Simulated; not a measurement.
# Al2B2N: from a guess to a relaxed structure, part 3 of 4

Where does this trial cell of Al2B2N go when cell and atoms are let free?

DFT PBE, scalar-relativistic, plane waves, PAW. The steps go on from the part before.

## (5) Final relaxation

The end of the coarse run is made exact in the group found at a tolerance of 0.06 Å and reduced to its primitive cell. The moments had died out, so spin is switched off.

The input, input.yaml:

```yaml
crystal:
  lattice:
    - [2.7292712996, 0.0, 0.0]
    - [0.0, 2.7292712996, 0.0]
    - [0.0, 0.0, 6.0701038225]
  atoms:
    - { symbol: Al, position: [0.5, 0.5, 0.294652957] }
    - { symbol: Al, position: [0.5, 0.5, 0.705347043] }
    - { symbol: B, position: [0.5, 0.0, 0.0] }
    - { symbol: B, position: [0.0, 0.5, 0.0] }
    - { symbol: "N", position: [0.0, 0.0, 0.5] }
basis:
  ecutwfc: 420
kpoints:
  mp_grid: { grid: [14, 14, 6] }
hamiltonian:
  xc: pbe
scf:
  occupations: { method: gaussian, width: 0.1 }
output:
  forces: true
  stress: true
  eigenvalues: true
relax:
  adjacent_minimum: "off"
  f_tol: 0.01
  max_steps: 80
  cell: { stress_tol: 0.05 }
```

Command:

```console
$ dft run input.yaml --threads 1 --pin off --max-ram 2560MiB --backend cpu --events-out ev --progress --plain --runs-dir out
```

Output:

```text
Warning: RAYON_NUM_THREADS=1 ignored (pool sized by the plan → 1); use --threads N
Engine: dft, x86_64-unknown-linux-gnu
Pseudopotentials: kind: paw
Pseudopotential: Al, paw, valence charge 3, recommended cutoff 420 eV (normal), Al.paw
Pseudopotential: B, paw, valence charge 3, recommended cutoff 420 eV (normal), B.paw
Pseudopotential: N, paw, valence charge 5, recommended cutoff 420 eV (normal), N.paw
Functional definition: PBE
  parameter kappa = 0.804
  parameter beta = 0.06672455060314922
  exchange = pbe_x(kappa = kappa, mu = beta*pi^2/3)
  correlation = pbe_c(beta = beta)
Crystal: 5 atoms, lattice volume = 45.216 Å³
Basis set: ecut = 420 eV, 889 PW (Γ), exchange–correlation on 40×40×90 points (8 copies of the dense FFT grid, shifted against one another)
Bands: 14, of which v1, the nominal top of the filled ones, is band 9 counted from 1 (8 counted from 0)
Symmetry: 16 space group operations
Space group: P4/mmm (ITA 123), of the structure as read, at distance tolerance 3.6e-5 Å
k-points: 144 of 1176
Non-local potential: Al, projectors of the file, l = 0: 2, l = 1: 2, l = 2: 1
Non-local potential: B, projectors of the file, l = 0: 2, l = 1: 2, l = 2: 1
Non-local potential: N, projectors of the file, l = 0: 2, l = 1: 2, l = 2: 1
PAW form: soft (Blöchl's): semilocal exchange-correlation on the pseudo side does not see the compensation charge
PAW one-centre angular grid: Al, 110 points (default); XC on 64 Gauss nodes
PAW one-centre angular grid: B, 110 points (default); XC on 64 Gauss nodes
PAW one-centre angular grid: N, 110 points (default); XC on 64 Gauss nodes
Initial density: superposition of atomic densities (neutral atoms: chi_scale 0, normalization atom), corrected by the library's trained network
Initial wavefunctions: pseudopotential atomic-orbital guess
Functional: x = pbe(κ = 0.804, μ = 0.2195149727645171), c = pbe(β = 0.06672455060314922)
SCF iter   1: F=—  HF=-1768.782454 eV  |F-HF|=—  |Δ(HF+E_count)|=         —  Δρ=4.61e-3  dr2=8.41e-3  ethr=1.77e-3  ⟨swp⟩=5.6  Hψ=12376  notcnv=0
preconditioner: auto → none  [metal: Δε(μ)=0.088 eV  Ē_g=10.888 eV  σ=0.100 eV  W_gap=0.45  n_scr=8 (ndim 8)  ℏωp=22.8 eV  f_vac=0.000  D(μ)=0.41/eV (n_scr^D=2)  sad-step TF]
SCF iter   2: F=—  HF=-1768.782262 eV  |F-HF|=—  |Δ(HF+E_count)|=   1.92e-4  Δρ=2.86e-3  dr2=3.53e-3  ethr=4.95e-5  ⟨swp⟩=1.0  Hψ=3171  notcnv=0
SCF iter   3: F=—  HF=-1768.781917 eV  |F-HF|=—  |Δ(HF+E_count)|=   3.46e-4  Δρ=2.12e-4  dr2=1.59e-5  ethr=2.07e-5  ⟨swp⟩=2.8  Hψ=3172  notcnv=0
SCF iter   4: F=—  HF=-1768.781929 eV  |F-HF|=—  |Δ(HF+E_count)|=   1.23e-5  Δρ=5.93e-5  dr2=1.73e-6  ethr=9.36e-8  ⟨swp⟩=2.2  Hψ=2635  notcnv=0
iter 5 did not close the SCF: its close was put off for the readings that it lacked (scf_convergence_deferred on its scf_iter line)
SCF iter   5: F=-1768.781929 eV  HF=-1768.781929 eV  |F-HF|=3.38e-8  |Δ(HF+E_count)|=   8.78e-8  Δρ=1.41e-5  dr2=8.63e-8  ethr=1.02e-8  ⟨swp⟩=2.2  Hψ=2832  notcnv=0
SCF iter   6: F=-1768.781929 eV  HF=-1768.781929 eV  |F-HF|=9.32e-11  |Δ(HF+E_count)|=  7.51e-10  Δρ=2.32e-6  dr2=1.47e-9  ethr=5.08e-10  ⟨swp⟩=5.2  Hψ=9366  notcnv=0
SCF 1 converged in 6 iterations: F = -1768.781929 eV  dr2 = 1.47e-9
relax step   1: F+E_penalty+E_count = -1768.78192868 eV  Δ(F+E_penalty+E_count) = +0.000e0 eV  max|allowed force component| = 1.467e-1 eV/Å  Δτ_max = 0.0000 Å  P = -0.254 GPa  Ω = 45.216 Å³  (6 SCF iters, dr2 threshold 1.00e-7 eV, accepted)
Crystal: 5 atoms, lattice volume = 45.202 Å³
Basis set: ecut = 420 eV, 905 PW (Γ), exchange–correlation on 40×40×90 points (8 copies of the dense FFT grid, shifted against one another)
Initial density: handed on by an earlier stage of this run
Initial wavefunctions: those handed on with the density
iter 1 solved again at ethr=1.48e-6 eV; its pass at ethr=3.10e-3 eV (dr2=2.51e-4 eV) is discarded
SCF iter   1: F=—  HF=-1768.783511 eV  |F-HF|=—  |Δ(HF+E_count)|=         —  Δρ=1.11e-3  dr2=2.79e-4  ethr=1.48e-6  ⟨swp⟩=2.0  Hψ=13429  notcnv=0
preconditioner: auto → none  [metal: Δε(μ)=0.076 eV  Ē_g=10.886 eV  σ=0.100 eV  W_gap=0.40  n_scr=8 (ndim 8)  ℏωp=22.8 eV  f_vac=0.000  D(μ)=0.44/eV (n_scr^D=2)]
SCF iter   2: F=—  HF=-1768.783455 eV  |F-HF|=—  |Δ(HF+E_count)|=   5.60e-5  Δρ=4.89e-4  dr2=4.04e-5  ethr=1.48e-6  ⟨swp⟩=2.0  Hψ=3107  notcnv=0
SCF iter   3: F=—  HF=-1768.783447 eV  |F-HF|=—  |Δ(HF+E_count)|=   8.84e-6  Δρ=6.21e-5  dr2=6.13e-7  ethr=2.37e-7  ⟨swp⟩=2.0  Hψ=3230  notcnv=0
iter 4 did not close the SCF: its close was put off for the readings that it lacked (scf_convergence_deferred on its scf_iter line)
SCF iter   4: F=-1768.783447 eV  HF=-1768.783447 eV  |F-HF|=9.87e-9  |Δ(HF+E_count)|=   5.45e-9  Δρ=1.02e-5  dr2=2.60e-8  ethr=3.61e-9  ⟨swp⟩=2.3  Hψ=2900  notcnv=0
iter 5 did not close the SCF: its close was put off for the readings that it lacked (scf_convergence_deferred on its scf_iter line)
SCF iter   5: F=-1768.783447 eV  HF=-1768.783447 eV  |F-HF|=6.80e-11  |Δ(HF+E_count)|=  1.49e-10  Δρ=2.09e-6  dr2=9.64e-10  ethr=1.53e-10  ⟨swp⟩=2.4  Hψ=3196  notcnv=0
SCF iter   6: F=-1768.783447 eV  HF=-1768.783447 eV  |F-HF|=1.11e-11  |Δ(HF+E_count)|=  2.00e-10  Δρ=3.46e-7  dr2=1.93e-11  ethr=5.67e-12  ⟨swp⟩=1.4  Hψ=6584  notcnv=0
SCF 2 converged in 6 iterations: F = -1768.783447 eV  dr2 = 1.93e-11
relax step   2: F+E_penalty+E_count = -1768.78344653 eV  Δ(F+E_penalty+E_count) = -1.518e-3 eV  max|allowed force component| = 5.537e-2 eV/Å  Δτ_max = 0.0049 Å  P = -0.218 GPa  Ω = 45.202 Å³  energy of the carried Pulay correction = +2.543e-5 eV  (6 SCF iters, dr2 threshold 5.00e-7 eV, accepted)
Crystal: 5 atoms, lattice volume = 45.181 Å³
iter 1 solved again at ethr=2.81e-7 eV; its pass at ethr=3.10e-3 eV (dr2=4.77e-5 eV) is discarded
SCF iter   1: F=—  HF=-1768.784169 eV  |F-HF|=—  |Δ(HF+E_count)|=         —  Δρ=4.33e-4  dr2=5.46e-5  ethr=2.81e-7  ⟨swp⟩=2.4  Hψ=12842  notcnv=0
preconditioner: auto → none  [metal: Δε(μ)=0.092 eV  Ē_g=10.890 eV  σ=0.100 eV  W_gap=0.47  n_scr=8 (ndim 8)  ℏωp=22.8 eV  f_vac=0.000  D(μ)=0.42/eV (n_scr^D=2)]
SCF iter   2: F=—  HF=-1768.784170 eV  |F-HF|=—  |Δ(HF+E_count)|=   7.90e-7  Δρ=1.78e-4  dr2=5.18e-6  ethr=2.81e-7  ⟨swp⟩=2.5  Hψ=3104  notcnv=0
iter 3 did not close the SCF: its close was put off for the readings that it lacked (scf_convergence_deferred on its scf_iter line)
SCF iter   3: F=-1768.784169 eV  HF=-1768.784169 eV  |F-HF|=4.17e-8  |Δ(HF+E_count)|=   1.10e-6  Δρ=4.18e-5  dr2=2.33e-7  ethr=3.05e-8  ⟨swp⟩=2.0  Hψ=3173  notcnv=0
iter 4 did not close the SCF: its close was put off for the readings that it lacked (scf_convergence_deferred on its scf_iter line)
SCF iter   4: F=-1768.784169 eV  HF=-1768.784169 eV  |F-HF|=3.55e-10  |Δ(HF+E_count)|=   1.17e-8  Δρ=4.69e-6  dr2=2.92e-9  ethr=1.37e-9  ⟨swp⟩=2.0  Hψ=3001  notcnv=0
iter 5 did not close the SCF: its close was put off for the readings that it lacked (scf_convergence_deferred on its scf_iter line)
SCF iter   5: F=-1768.784169 eV  HF=-1768.784169 eV  |F-HF|=4.07e-11  |Δ(HF+E_count)|=  9.68e-10  Δρ=8.28e-7  dr2=9.79e-11  ethr=1.72e-11  ⟨swp⟩=2.6  Hψ=3160  notcnv=0
SCF iter   6: F=-1768.784169 eV  HF=-1768.784169 eV  |F-HF|=9.09e-13  |Δ(HF+E_count)|=  5.57e-11  Δρ=9.26e-8  dr2=1.47e-12  ethr=1.00e-12  ⟨swp⟩=1.3  Hψ=5763  notcnv=0
SCF 3 converged in 6 iterations: F = -1768.784169 eV  dr2 = 1.47e-12
relax step   3: F+E_penalty+E_count = -1768.78416890 eV  Δ(F+E_penalty+E_count) = -7.224e-4 eV  max|allowed force component| = 5.502e-3 eV/Å  Δτ_max = 0.0014 Å  P = -0.137 GPa  Ω = 45.181 Å³  energy of the carried Pulay correction = +6.613e-5 eV  (6 SCF iters, dr2 threshold 5.00e-7 eV, accepted)
Crystal: 5 atoms, lattice volume = 45.160 Å³
iter 1 solved again at ethr=2.76e-8 eV; its pass at ethr=3.10e-3 eV (dr2=4.69e-6 eV) is discarded
SCF iter   1: F=—  HF=-1768.784205 eV  |F-HF|=—  |Δ(HF+E_count)|=         —  Δρ=6.07e-5  dr2=4.86e-6  ethr=2.76e-8  ⟨swp⟩=1.2  Hψ=11789  notcnv=0
preconditioner: auto → none  [metal: Δε(μ)=0.092 eV  Ē_g=10.893 eV  σ=0.100 eV  W_gap=0.47  n_scr=8 (ndim 8)  ℏωp=22.8 eV  f_vac=0.000  D(μ)=0.42/eV (n_scr^D=2)]
SCF iter   2: F=—  HF=-1768.784219 eV  |F-HF|=—  |Δ(HF+E_count)|=   1.41e-5  Δρ=1.70e-5  dr2=7.28e-8  ethr=2.76e-8  ⟨swp⟩=2.5  Hψ=2970  notcnv=0
iter 3 did not close the SCF: its close was put off for the readings that it lacked (scf_convergence_deferred on its scf_iter line)
SCF iter   3: F=-1768.784219 eV  HF=-1768.784219 eV  |F-HF|=1.60e-10  |Δ(HF+E_count)|=   7.68e-9  Δρ=7.62e-6  dr2=1.15e-8  ethr=4.28e-10  ⟨swp⟩=1.5  Hψ=2363  notcnv=0
iter 4 did not close the SCF: its close was put off for the readings that it lacked (scf_convergence_deferred on its scf_iter line)
SCF iter   4: F=-1768.784219 eV  HF=-1768.784219 eV  |F-HF|=2.02e-11  |Δ(HF+E_count)|=  7.39e-10  Δρ=6.26e-7  dr2=9.61e-11  ethr=6.78e-11  ⟨swp⟩=2.1  Hψ=3196  notcnv=0
iter 5 did not close the SCF: its close was put off for the readings that it lacked (scf_convergence_deferred on its scf_iter line)
SCF iter   5: F=-1768.784219 eV  HF=-1768.784219 eV  |F-HF|=4.55e-13  |Δ(HF+E_count)|=  1.82e-12  Δρ=8.40e-8  dr2=2.27e-12  ethr=1.00e-12  ⟨swp⟩=2.0  Hψ=2924  notcnv=0
SCF iter   6: F=-1768.784219 eV  HF=-1768.784219 eV  |F-HF|=0.00e0  |Δ(HF+E_count)|=  9.09e-13  Δρ=1.00e-8  dr2=2.62e-14  ethr=1.00e-12  ⟨swp⟩=1.0  Hψ=4619  notcnv=0
SCF 4 converged in 6 iterations: F = -1768.784219 eV  dr2 = 2.62e-14
relax step   4: F+E_penalty+E_count = -1768.78421948 eV  Δ(F+E_penalty+E_count) = -5.059e-5 eV  max|allowed force component| = 9.722e-3 eV/Å  Δτ_max = 0.0005 Å  P = -0.061 GPa  Ω = 45.160 Å³  energy of the carried Pulay correction = +1.057e-4 eV  (6 SCF iters, dr2 threshold 5.74e-8 eV, accepted)
Crystal: 5 atoms, lattice volume = 45.139 Å³
iter 1 solved again at ethr=3.27e-8 eV; its pass at ethr=3.10e-3 eV (dr2=5.56e-6 eV) is discarded
SCF iter   1: F=—  HF=-1768.784249 eV  |F-HF|=—  |Δ(HF+E_count)|=         —  Δρ=7.21e-5  dr2=5.76e-6  ethr=3.27e-8  ⟨swp⟩=1.0  Hψ=11698  notcnv=0
preconditioner: auto → none  [metal: Δε(μ)=0.085 eV  Ē_g=10.896 eV  σ=0.100 eV  W_gap=0.44  n_scr=8 (ndim 8)  ℏωp=22.8 eV  f_vac=0.000  D(μ)=0.42/eV (n_scr^D=2)]
SCF iter   2: F=—  HF=-1768.784263 eV  |F-HF|=—  |Δ(HF+E_count)|=   1.41e-5  Δρ=2.15e-5  dr2=1.77e-7  ethr=3.27e-8  ⟨swp⟩=2.5  Hψ=2858  notcnv=0
iter 3 did not close the SCF: its close was put off for the readings that it lacked (scf_convergence_deferred on its scf_iter line)
SCF iter   3: F=-1768.784263 eV  HF=-1768.784263 eV  |F-HF|=8.71e-9  |Δ(HF+E_count)|=   6.15e-8  Δρ=6.84e-6  dr2=1.52e-8  ethr=1.04e-9  ⟨swp⟩=1.6  Hψ=2332  notcnv=0
iter 4 did not close the SCF: its close was put off for the readings that it lacked (scf_convergence_deferred on its scf_iter line)
SCF iter   4: F=-1768.784263 eV  HF=-1768.784263 eV  |F-HF|=2.02e-11  |Δ(HF+E_count)|=   6.60e-9  Δρ=5.40e-7  dr2=8.75e-11  ethr=8.96e-11  ⟨swp⟩=2.3  Hψ=2905  notcnv=0
iter 5 did not close the SCF: its close was put off for the readings that it lacked (scf_convergence_deferred on its scf_iter line)
SCF iter   5: F=-1768.784263 eV  HF=-1768.784263 eV  |F-HF|=4.55e-13  |Δ(HF+E_count)|=  1.36e-12  Δρ=9.83e-8  dr2=2.16e-12  ethr=1.00e-12  ⟨swp⟩=1.9  Hψ=2872  notcnv=0
SCF iter   6: F=-1768.784263 eV  HF=-1768.784263 eV  |F-HF|=4.55e-13  |Δ(HF+E_count)|=  4.55e-13  Δρ=1.18e-8  dr2=4.05e-14  ethr=1.00e-12  ⟨swp⟩=1.0  Hψ=4608  notcnv=0
SCF 5 converged in 6 iterations: F = -1768.784263 eV  dr2 = 4.05e-14
relax step   5: F+E_penalty+E_count = -1768.78426280 eV  Δ(F+E_penalty+E_count) = -4.332e-5 eV  max|allowed force component| = 3.404e-3 eV/Å  Δτ_max = 0.0004 Å  P = +0.029 GPa  Ω = 45.139 Å³  energy of the carried Pulay correction = +1.445e-4 eV  (6 SCF iters, dr2 threshold 1.93e-8 eV, accepted)
Initial wavefunctions: pseudopotential atomic-orbital guess (no wavefunctions were taken with the density)
iter 1 solved again at ethr=2.38e-8 eV; its pass at ethr=3.10e-3 eV (dr2=4.05e-6 eV) is discarded
SCF iter   1: F=—  HF=-1768.784112 eV  |F-HF|=—  |Δ(HF+E_count)|=         —  Δρ=1.60e-5  dr2=1.28e-8  ethr=2.38e-8  ⟨swp⟩=3.1  Hψ=18143  notcnv=0
preconditioner: auto → none  [metal: Δε(μ)=0.087 eV  Ē_g=10.896 eV  σ=0.100 eV  W_gap=0.45  n_scr=8 (ndim 8)  ℏωp=22.8 eV  f_vac=0.000  D(μ)=0.42/eV (n_scr^D=2)]
SCF iter   2: F=—  HF=-1768.784128 eV  |F-HF|=—  |Δ(HF+E_count)|=   1.58e-5  Δρ=7.99e-6  dr2=3.67e-9  ethr=7.55e-11  ⟨swp⟩=2.0  Hψ=3262  notcnv=0
SCF iter   3: F=—  HF=-1768.784128 eV  |F-HF|=—  |Δ(HF+E_count)|=   1.69e-8  Δρ=3.14e-6  dr2=4.69e-10  ethr=2.16e-11  ⟨swp⟩=2.2  Hψ=3257  notcnv=0
iter 4 did not close the SCF: its close was put off for the readings that it lacked (scf_convergence_deferred on its scf_iter line)
SCF iter   4: F=-1768.784128 eV  HF=-1768.784128 eV  |F-HF|=1.43e-11  |Δ(HF+E_count)|=   3.35e-9  Δρ=2.75e-7  dr2=1.48e-11  ethr=2.76e-12  ⟨swp⟩=2.0  Hψ=3175  notcnv=0
iter 5 did not close the SCF: its close was put off for the readings that it lacked (scf_convergence_deferred on its scf_iter line)
SCF iter   5: F=-1768.784128 eV  HF=-1768.784128 eV  |F-HF|=0.00e0  |Δ(HF+E_count)|=  1.73e-11  Δρ=8.78e-8  dr2=2.87e-12  ethr=1.00e-12  ⟨swp⟩=1.0  Hψ=2016  notcnv=0
iter 6 did not close the SCF: its close was put off for the readings that it lacked (scf_convergence_deferred on its scf_iter line)
SCF iter   6: F=-1768.784128 eV  HF=-1768.784128 eV  |F-HF|=0.00e0  |Δ(HF+E_count)|=  4.55e-13  Δρ=2.99e-8  dr2=3.03e-13  ethr=1.00e-12  ⟨swp⟩=1.0  Hψ=2016  notcnv=0
iter 7 did not close the SCF: its close was put off for the readings that it lacked (scf_convergence_deferred on its scf_iter line)
SCF iter   7: F=-1768.784128 eV  HF=-1768.784128 eV  |F-HF|=0.00e0  |Δ(HF+E_count)|=  6.82e-13  Δρ=8.32e-9  dr2=2.93e-14  ethr=1.00e-12  ⟨swp⟩=1.0  Hψ=2016  notcnv=0
SCF iter   8: F=-1768.784128 eV  HF=-1768.784128 eV  |F-HF|=4.55e-13  |Δ(HF+E_count)|=  2.27e-13  Δρ=2.34e-9  dr2=1.96e-15  ethr=1.00e-12  ⟨swp⟩=1.3  Hψ=5064  notcnv=0
SCF 6 converged in 8 iterations: F = -1768.784128 eV  dr2 = 1.96e-15
relax step   6: F+E_penalty+E_count = -1768.78412785 eV  Δ(F+E_penalty+E_count) = +1.349e-4 eV  max|allowed force component| = 3.309e-3 eV/Å  Δτ_max = 0.0000 Å  P = +0.024 GPa  Ω = 45.139 Å³  stress off target by 2.52e-2 GPa  SCF on the basis re-selected at this cell (its energy is not comparable with the rows above)  (8 SCF iters)
basis re-selected at this cell: Δ(F+E_penalty+E_count) = +1.349e-4 eV, ΔP = -0.005 GPa vs the last step (what re-selecting the basis moved, of the pressure what is left beyond the Pulay correction that the steps carried, after the strain that the cell walked since its last selection, with what the two solves' SCF thresholds leave and, on support functions, any second-order correction that the steps lacked; it is no measure of the basis error at this ecutwfc). This SCF's stress stands 2.52e-2 GPa from its target on what of the cell is left free (relax.cell.stress_tol is 5.00e-2 GPa) and its largest allowed force component is 3.31e-3 eV/Å (relax.f_tol is 1.00e-2 eV/Å): within both
SCF converged after 8 iterations
Free energy (F): -1768.784128 eV
Harris-Foulkes:  -1768.784128 eV  (|F-HF|=4.55e-13)
Internal energy: -1768.782013 eV  (E = F + TS)
E sigma→0 (E₀):  -1768.783070 eV
Entropy (-TS):   -0.002115 eV (-0.423 meV/atom)
Fermi energy:    10.548855 eV
--- Per-component energies (eV) ---
  E_band       = 74.190351
  E_kinetic    = 276.861647
  E_local      = -204.738904  (includes V_loc(G=0)·N_el)
  E_nonlocal   = 88.501545
  E_hartree    = 79.085590
  E_xc         = -206.161698
  E_vxc        = -213.887460  (∫ρ·V_xc dr)
  E_paw        = -1218.252351  (= ΣΔE_a)
  E_vpaw       = -30.717735  (= ΣTr[D̂ρ^β])
  E_aug_tail   = 0.000079  (compensation charges beyond the density's cutoff)
  E_ewald      = -584.077921
  E_smearing   = -0.002115  (= −TS)
  E_closure    = 0.000000  (closes the sum)
  Σ components = -1768.784128   (vs F -1768.784128, Δ=0.00e0)
--- Forces (eV/Å), atoms counted from 1 ---
  atom   1  Al     0.00000000     0.00000000     0.00330917
  atom   2  Al     0.00000000     0.00000000    -0.00330917
  atom   3  B     -0.00000000     0.00000000     0.00000000
  atom   4  B      0.00000000     0.00000000     0.00000000
  atom   5  N     -0.00000000    -0.00000000     0.00000000
  max |Σ_I F_I| component: 2.37e-30 eV/Å
--- Stress (GPa, compression-positive) ---
        0.025222       0.000000       0.000000
        0.000000       0.025222       0.000000
        0.000000       0.000000       0.022299
  P = ⅓ Tr σ = 0.0242 GPa (0.242 kbar)
--- Band table (eV; the first three rows and the last of 144) ---
  k-point 0: bands = ["-6.1956", "-2.7932", "0.7768", "7.3662", "8.9687", "8.9687", "10.0436", "10.0436", "10.4887", "14.0696", "15.1189", "15.6317", "18.5540", "19.0090"]
  k-point 1: bands = ["-6.1677", "-2.9553", "1.1527", "6.5808", "8.9894", "8.9894", "10.0119", "10.0119", "11.1257", "14.2286", "15.1054", "15.6388", "18.2835", "19.2001"]
  k-point 2: bands = ["-6.1081", "-3.2397", "2.0646", "5.1841", "9.0348", "9.0348", "9.9447", "9.9447", "11.9524", "14.7043", "15.0796", "15.6521", "17.9826", "19.2254"]
  k-point 143: bands = ["-2.4130", "3.0086", "4.3035", "4.3035", "4.6448", "5.8490", "5.8490", "8.2181", "9.1714", "10.0976", "10.0976", "14.8030", "15.0959", "15.0959"]
--- Relaxed structure (5 steps of the walk, 5 accepted, 1 SCFs on fresh bases) ---
  F+E_penalty+E_count = -1768.78412785 eV   max|allowed force component| = 3.309e-3 eV/Å   (the final SCF, on the basis selected at the relaxed cell)
  cell:  # Å, volume = 45.1395 Å³
    - [2.732164153021258, -2.305388069431355e-36, 0.0]
    - [-2.305388069431355e-36, 2.732164153021258, 0.0]
    - [0.0, 0.0, 6.047037878692681]
  atoms:
    - { symbol: Al, position: [0.49999999999999994, 0.49999999999999994, 0.29525385716580904] }
    - { symbol: Al, position: [0.49999999999999994, 0.49999999999999994, 0.7047461428341908] }
    - { symbol: B, position: [0.49999999999999994, -7.993772973195874e-37, 0.0] }
    - { symbol: B, position: [8.613979496978311e-36, 0.49999999999999994, 0.0] }
    - { symbol: N, position: [-3.9279746506221093e-36, 9.234186020760748e-37, 0.49999999999999994] }
```

Run time: 17 s. Hardware: 1 thread of Intel Xeon 6975P-C (Granite Rapids), shared host; peak memory 0.42 GiB.

Relaxation path:

| step | energy from step 1 (eV/cell) | largest force component (eV/Å) | pressure (GPa) | volume (Å³) |
| --- | --- | --- | --- | --- |
| 1 | 0.0000 | 0.1467 | -0.25 | 45.22 |
| 2 | -0.0015 | 0.0554 | -0.22 | 45.20 |
| 3 | -0.0022 | 0.0055 | -0.14 | 45.18 |
| 4 | -0.0023 | 0.0097 | -0.06 | 45.16 |
| 5 | -0.0023 | 0.0034 | 0.03 | 45.14 |
| 6 | -0.0022 | 0.0033 | 0.02 | 45.14 |

Step 1 is the start. Step 6 repeats the geometry before it on a plane-wave basis chosen anew for that cell, so its energy need not be comparable with the rows above.

|  | before | after | change |
| --- | --- | --- | --- |
| a (Å) | 2.729 | 2.732 | +0.1 % |
| b (Å) | 2.729 | 2.732 | +0.1 % |
| c (Å) | 6.070 | 6.047 | -0.4 % |
| volume (Å³/atom) | 9.04 | 9.03 | -0.2 % |
| shortest distance (Å) | 1.930 | 1.932 | +0.1 % |
| space group (0.01 Å) | P4/mmm | P4/mmm | same |

Forces and stress were held to the start's 16 operations: a distortion of lower symmetry was not tested.

[end of part 3 of 4]
